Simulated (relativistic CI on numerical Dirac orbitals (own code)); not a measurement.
# Lv³⁺: one ion under different settings, part 2 of 2

Aim: see what numerical and physical settings do to the SCF, the total energy and the lowest levels of Lv³⁺.

Calculated with an in-house relativistic CI code, version 3; Dirac-Coulomb-Breit CI, KLI orbitals optimised for each configuration. The steps go on from the part before.

### Step 6. Potential mixing 0.9, grid step 0.008

The run's settings:

```ini
atom Lv  Z=116  charge=3  electrons=113
nucleus A=293  rms_radius_fm=6.1226
hamiltonian dirac-coulomb  breit=on  qed=on  c_scale=1
orbitals kli  potential=per-configuration
slater_scale 1
correlation none
mixing on
grid step=0.008 r_max=80.9
scf mixing=0.9 start=green max_iterations=150 tolerance=2e-08 node_fill=0.05
configurations
  [Rn] 5f14 6d10 7s2 7p
  [Rn] 5f14 6d10 7s2 7d
  [Rn] 5f14 6d10 7s 7p2
end
```

From the record:

```text
status: converged
levels [i, E_cm, J2, conf, term, w_term]:
  - [0, 0, 1, "7s2 7p", "2P*", 1]
  - [1, 78487.252, 3, "7s2 7p", "2P*", 1]
  - [2, 92434.1, 1, "7s 7p2", "4P", 0.6605]
  - [3, 150745.91, 3, "7s 7p2", "4P", 0.8636]
  - [4, 159679.4, 5, "7s2 7d", "2D", 0.3701]
  - [5, 165139.15, 3, "7s2 7d", "2D", 0.8155]
  - [6, 177620.98, 5, "7s2 7d", "2D", 0.6187]
  - [7, 180474.4, 3, "7s 7p2", "2D", 0.5816]
  - "... 4 more rows left out ..."
total_energy [Ha]: -52048.050672
n_levels_all: 12
overlap: 3.54234e-11
scf_iterations: [11, 11, 11]
orbital_energies [Ha]: {"1s": -7745.72, "2s": -1602.77, "2p1/2": -1568.39, "2p3/2": -1080.25, "3s": -434.157, "3p1/2": -415.945, "3p3/2": -297.238, "3d3/2": -267.452, "3d5/2": -248.168, "4s": -127.404, "4p1/2": -118.162, "4p3/2": -83.8932, "4d3/2": -69.3036, "4d5/2": -63.9952, "4f5/2": -44.9448, "4f7/2": -43.3663, "5s": -35.1576, "5p1/2": -30.9051, "5p3/2": -20.9157, "5d3/2": -14.6614, "5d5/2": -13.2877, "5f5/2": -5.82742, "5f7/2": -5.51846, "6s": -8.03541, "6p1/2": -6.41344, "6p3/2": -4.12808, "6d3/2": -2.19776, "6d5/2": -1.99063, "7s": -1.85553, "7p1/2": -1.43221, "7p3/2": -1.1003}
configurations [conf, odd, states, E_av_Ha, breit_Ha, qed_Ha]:
  - ["7s2 7p", 1, 6, -52204.47043, 92.09, 64.57]
  - ["7s2 7d", 0, 10, -52203.93246, 92.09, 64.57]
  - ["7s 7p2", 0, 30, -52203.8119, 92.09, 64.57]
scf_steps of the first configuration [iteration, E_Ha, residual, outer_eigenvalue_Ha]:
  - [1, -52113.24364, 3.86, -1.903]
  - [2, -52137.86366, 4.11, -0.8734]
  - [3, -52203.60748, 0.584, -1.321]
  - [4, -52204.32274, 0.257, -1.163]
  - [5, -52204.47391, 0.0376, -1.113]
  - [6, -52204.46987, 0.00289, -1.099]
  - [7, -52204.47042, 5.33e-05, -1.1]
  - [8, -52204.47042, 3.02e-05, -1.1]
  - [9, -52204.47043, 6.86e-07, -1.1]
  - [10, -52204.47043, 1.17e-07, -1.1]
  - [11, -52204.47043, 2.9e-10, -1.1]
```

Wall time 0.93 s (1 thread, shared host).

### Step 7. Grid step 0.15

Changes to the settings of step 6:

```diff
@@ -7,4 +7,4 @@
 mixing on
-grid step=0.008 r_max=80.9
-scf mixing=0.9 start=green max_iterations=150 tolerance=2e-08 node_fill=0.05
+grid step=0.15 r_max=80.9
+scf mixing=0.4 start=green max_iterations=59 tolerance=2e-08 node_fill=0.05
 configurations
```

From the record:

```text
status: converged
warnings: ["orbitals of one symmetry overlap by 7.3e-04"]
levels [i, E_cm, J2, conf, term, w_term]:
  - [0, 0, 1, "7s2 7p", "2P*", 1]
  - [1, 78221.29, 3, "7s2 7p", "2P*", 1]
  - [2, 92554.221, 1, "7s 7p2", "4P", 0.6611]
  - [3, 150615.17, 3, "7s 7p2", "4P", 0.8629]
  - [4, 159457.34, 5, "7s2 7d", "2D", 0.3757]
  - [5, 164844.28, 3, "7s2 7d", "2D", 0.8174]
  - [6, 177345.23, 5, "7s2 7d", "2D", 0.613]
  - [7, 180331.49, 3, "7s 7p2", "2D", 0.5839]
  - "... 4 more rows left out ..."
total_energy [Ha]: -52047.141435
n_levels_all: 12
overlap: 0.000732689
scf_iterations: [13, 13, 13]
orbital_energies [Ha]: {"1s": -7745.6, "2s": -1602.69, "2p1/2": -1568.33, "2p3/2": -1080.17, "3s": -434.085, "3p1/2": -415.876, "3p3/2": -297.189, "3d3/2": -267.416, "3d5/2": -248.122, "4s": -127.345, "4p1/2": -118.107, "4p3/2": -83.8571, "4d3/2": -69.2743, "4d5/2": -63.9732, "4f5/2": -44.9282, "4f7/2": -43.3495, "5s": -35.1278, "5p1/2": -30.8758, "5p3/2": -20.8995, "5d3/2": -14.6479, "5d5/2": -13.2822, "5f5/2": -5.82573, "5f7/2": -5.52016, "6s": -8.02466, "6p1/2": -6.40397, "6p3/2": -4.12597, "6d3/2": -2.19649, "6d5/2": -1.99153, "7s": -1.85349, "7p1/2": -1.43091, "7p3/2": -1.10009}
configurations [conf, odd, states, E_av_Ha, breit_Ha, qed_Ha]:
  - ["7s2 7p", 1, 6, -52203.57288, 92.11, 64.56]
  - ["7s2 7d", 0, 10, -52203.03563, 92.11, 64.56]
  - ["7s 7p2", 0, 30, -52202.91447, 92.11, 64.56]
scf_steps of the first configuration [iteration, E_Ha, residual, outer_eigenvalue_Ha]:
  - [1, -52111.33169, 3.87, -1.9]
  - [2, -52192.04713, 1.79, -1.282]
  - [3, -52202.28096, 0.583, -1.117]
  - [4, -52203.53291, 0.145, -1.122]
  - [5, -52203.57411, 0.0373, -1.106]
  - [6, -52203.57034, 0.0122, -1.098]
  - [7, -52203.57447, 0.00856, -1.102]
  - [8, -52203.57306, 0.000807, -1.1]
  - [9, -52203.5729, 5.07e-05, -1.1]
  - [10, -52203.57289, 7.05e-06, -1.1]
  - [11, -52203.57288, 6.13e-07, -1.1]
  - [12, -52203.57288, 5.67e-08, -1.1]
  - [13, -52203.57288, 8.75e-10, -1.1]
```

Run time: 0.1 s. Hardware: 1 thread, shared host.

This setting is unsound; the numbers are not properties of the ion.

### Step 8. Node fill 5

Changes to the settings of step 7:

```diff
@@ -7,4 +7,4 @@
 mixing on
-grid step=0.15 r_max=80.9
-scf mixing=0.4 start=green max_iterations=59 tolerance=2e-08 node_fill=0.05
+grid step=0.0125 r_max=80.9
+scf mixing=0.4 start=green max_iterations=70 tolerance=2e-08 node_fill=5
 configurations
```

From the record:

```text
status: converged
levels [i, E_cm, J2, conf, term, w_term]:
  - [0, 0, 1, "7s2 7p", "2P*", 1]
  - [1, 85710.644, 1, "7s 7p2", "4P", 0.6266]
  - [2, 89161.323, 3, "7s2 7p", "2P*", 1]
  - [3, 155592.91, 3, "7s 7p2", "4P", 0.8718]
  - [4, 165728.58, 5, "7s 7p2", "2D", 0.4175]
  - [5, 171898.16, 3, "7s2 7d", "2D", 0.799]
  - [6, 183104.6, 5, "7s2 7d", "2D", 0.7159]
  - [7, 183521.32, 3, "7s 7p2", "2D", 0.5429]
  - "... 4 more rows left out ..."
total_energy [Ha]: -52046.922581
n_levels_all: 12
overlap: 3.53132e-11
scf_iterations: [13, 13, 13]
orbital_energies [Ha]: {"1s": -7723.67, "2s": -1591.42, "2p1/2": -1555.14, "2p3/2": -1070.39, "3s": -428.765, "3p1/2": -410.085, "3p3/2": -292.606, "3d3/2": -262.515, "3d5/2": -243.555, "4s": -124.718, "4p1/2": -115.365, "4p3/2": -81.6683, "4d3/2": -67.0432, "4d5/2": -61.8755, "4f5/2": -42.8404, "4f7/2": -41.3204, "5s": -34.0247, "5p1/2": -29.7665, "5p3/2": -20.0095, "5d3/2": -13.8123, "5d5/2": -12.4878, "5f5/2": -5.16084, "5f7/2": -4.87121, "6s": -7.54258, "6p1/2": -5.94245, "6p3/2": -3.7597, "6d3/2": -1.90895, "6d5/2": -1.7239, "7s": -1.67541, "7p1/2": -1.28013, "7p3/2": -0.991338}
configurations [conf, odd, states, E_av_Ha, breit_Ha, qed_Ha]:
  - ["7s2 7p", 1, 6, -52202.41626, 91.37, 64.39]
  - ["7s2 7d", 0, 10, -52201.87963, 91.37, 64.39]
  - ["7s 7p2", 0, 30, -52201.75694, 91.37, 64.39]
scf_steps of the first configuration [iteration, E_Ha, residual, outer_eigenvalue_Ha]:
  - [1, -52113.24331, 4.31, -1.903]
  - [2, -52197.29325, 1.97, -1.214]
  - [3, -52201.56893, 0.649, -1.03]
  - [4, -52203.10765, 0.197, -1.019]
  - [5, -52202.51647, 0.0504, -1]
  - [6, -52202.35728, 0.0177, -0.9895]
  - [7, -52202.4526, 0.0107, -0.9929]
  - [8, -52202.41852, 0.000869, -0.9916]
  - [9, -52202.41661, 9.54e-05, -0.9913]
  - [10, -52202.41629, 8.17e-06, -0.9913]
  - [11, -52202.41626, 2.17e-06, -0.9913]
  - [12, -52202.41626, 1.34e-07, -0.9913]
  - [13, -52202.41626, 3.54e-09, -0.9913]
```

It took 0.59 s on 1 thread, shared host.

This setting is unsound; the numbers are not properties of the ion.

### Step 9. The runs side by side

What follows sums up all 2 parts.

| setting | total energy less usual (Ha) | largest shift of a level among the lowest eight of both runs, same label and place (cm⁻¹) | SCF iterations | time | lowest level | kind of change |
| --- | --- | --- | --- | --- | --- | --- |
| usual | 0 | 0 | 39 | 0.63 s | 7p 2P°1/2 | - |
| iteration limit 30, QED terms off | -64.6 | 693 | 39 | 0.44 s | 7p 2P°1/2 | model term |
| QED terms off | -64.6 | 693 | 39 | 0.42 s | 7p 2P°1/2 | model term |
| Breit term off | -92.1 | 1110 | 39 | 0.41 s | 7p 2P°1/2 | model term |
| potential mixing 0.9, grid step 0.008 | -0.000268 | 0.0109 | 33 | 0.93 s | 7p 2P°1/2 | numerical |
| grid step 0.15 | 0.909 | 295 | 39 | 0.1 s | 7p 2P°1/2 | unsound |
| node fill 5 | 1.13 | 10700 | 39 | 0.59 s | 7p 2P°1/2 | unsound |

### Step 10. Results

| quantity | value |
| --- | --- |
| lowest level, usual settings | 7p 2P°1/2 |
| total energy | -52048.0504 Ha |
| first excitation | 78487 cm⁻¹ |

**Reading.** Among the runs whose levels can be followed, they move most under «node fill 5» (unsound), by up to 10700 cm⁻¹. Under «grid step 0.15» the program warns: orbitals of one symmetry overlap by 7.3e-04. Only the listed configurations are in the model. Near neutrality, missing correlation can shift configurations against each other by thousands of cm⁻¹. The first configuration was taken from a lighter ion with as many electrons.
